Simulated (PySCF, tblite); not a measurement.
# C₆H₉FGeO: geometry, infrared bands and NMR shifts

What infrared bands and NMR shifts should C₆H₉FGeO (`C#C/C(F)=C\[C@H](C)[O][GeH3]`) show?

The runs use tblite 0.8.0 and PySCF 2.14.0, with density-fitted response routines of our own; the level of theory stands in each step. All values are computed, except where a source is named. Atoms are numbered from 0 throughout.

**1. Starting geometry**

18 atoms, charge 0, multiplicity 1; geometry from: force field or distance geometry start.

Bonds of the start (Å): C0–C1 1.23, C1–C2 1.44, C2–F3 1.33, C2–C4 1.33, C4–C5 1.50, C5–C6 1.54, C5–O7 1.37, O7–Ge8 1.78, C0–H9 1.05, C4–H10 1.09, C5–H11 1.10, C6–H12 1.09, C6–H13 1.11, C6–H14 1.12, Ge8–H15 1.56, Ge8–H16 1.52, Ge8–H17 1.57.

**2. Relaxing the molecule with GFN2-xTB**

Job settings and geometry (Å):

```
{"job": {"kind": "relax", "xc": "GFN2-xTB", "basis": "xTB"}, "charge": 0, "multiplicity": 1}
C      2.429900    -1.840600    -0.969900
C      2.097900    -1.071900    -0.074100
C      1.739400    -0.205500     1.016700
F      2.485500    -0.161100     2.119000
C      0.660700     0.576700     0.957400
C     -0.170200     0.531200    -0.289600
C     -0.182100     1.915600    -0.964000
O     -1.470200     0.375700     0.128500
Ge    -2.292600    -1.027300    -0.590900
H      2.689400    -2.484500    -1.759900
H      0.391100     1.237800     1.782600
H      0.176700    -0.237700    -1.001900
H      0.620100     1.988300    -1.702100
H     -1.191100     2.021900    -1.409100
H     -0.115000     2.681500    -0.154000
H     -3.471800    -1.387200     0.369700
H     -1.416000    -2.251900    -0.787000
H     -2.990400    -0.654800    -1.948000
```

Command:

```bash
OMP_NUM_THREADS=1 python probes_run.py task.json out
```

The driver reads the jobs from task.json and runs them one after another.

**Question.** This job is followed by: GFN2-xTB harmonic vibrations, gas phase; GIAO PBE0/pcSseg-1 NMR shielding, non-relativistic, gas phase. Predict these results of the whole session: strongest single infrared mode (GFN2-xTB); zero-point energy (GFN2-xTB); ¹³C shifts against TMS (PBE0/pcSseg-1); ¹H shifts against TMS (PBE0/pcSseg-1, means over atoms taken as alike); ¹⁹F shifts against CFCl3 (PBE0/pcSseg-1); ¹⁷O shifts against H2O (PBE0/pcSseg-1); ⁷³Ge shifts against GeMe4 (PBE0/pcSseg-1); surface potential, least and greatest.

The runs gave:

| quantity | value |
| --- | --- |
| strongest single infrared mode (GFN2-xTB) | 1979 cm⁻¹, 509 km/mol |
| zero-point energy (GFN2-xTB) | 77.1 kcal/mol |
| ¹³C shifts against TMS (PBE0/pcSseg-1) | 151.0, 133.9, 95.2, 78.6, 74.1, 25.3 ppm |
| ¹H shifts against TMS (PBE0/pcSseg-1, means over atoms taken as alike) | 6.06, 4.86, 4.46, 3.10, 1.33 ppm |
| ¹⁹F shifts against CFCl3 (PBE0/pcSseg-1) | -114.0 ppm |
| ¹⁷O shifts against H2O (PBE0/pcSseg-1) | 29.4 ppm |
| ⁷³Ge shifts against GeMe4 (PBE0/pcSseg-1) | -77 ppm |
| surface potential, least and greatest | -1.22 V and 1.67 V |

In words: Relaxing lowered the energy by 0.592 eV in 87 steps; the close pair that moved most is Ge8–H15, from 1.563 to 1.486 Å. The lowest mode is imaginary (28i cm⁻¹), so the xTB geometry is not a minimum. The strongest single mode, at 1979 cm⁻¹, moves mainly H16 and H17. Unscaled tight-binding wavenumbers are off by several per cent, some by more. Its intensities can rank the bands wrongly. The most deshielded hydrogen is H10 (hydrogen on an alkene CH), at 6.06 ppm: attached to an sp2 carbon and in the plane of the double bond. At PBE0/pcSseg-1: Shielding is most anisotropic at Ge8 (span 365 ppm, paramagnetic term -1349 ppm). At PBE0/pcSseg-1, counted by nearest atom on the grid, the HOMO lies on C4 30 %; C0, C2 about 20 % each, the LUMO on C4 25 %; C0, C2 about 19 % each. Spin-orbit coupling is left out, which matters for shieldings and couplings at and beside the heavy atoms.

Wall-clock times with 18 atoms in the input: PBE0/pcSseg-1 NMR shielding in PySCF, 58 s, on one thread of Arm Neoverse V2. The hosts were shared, so the times are rough.
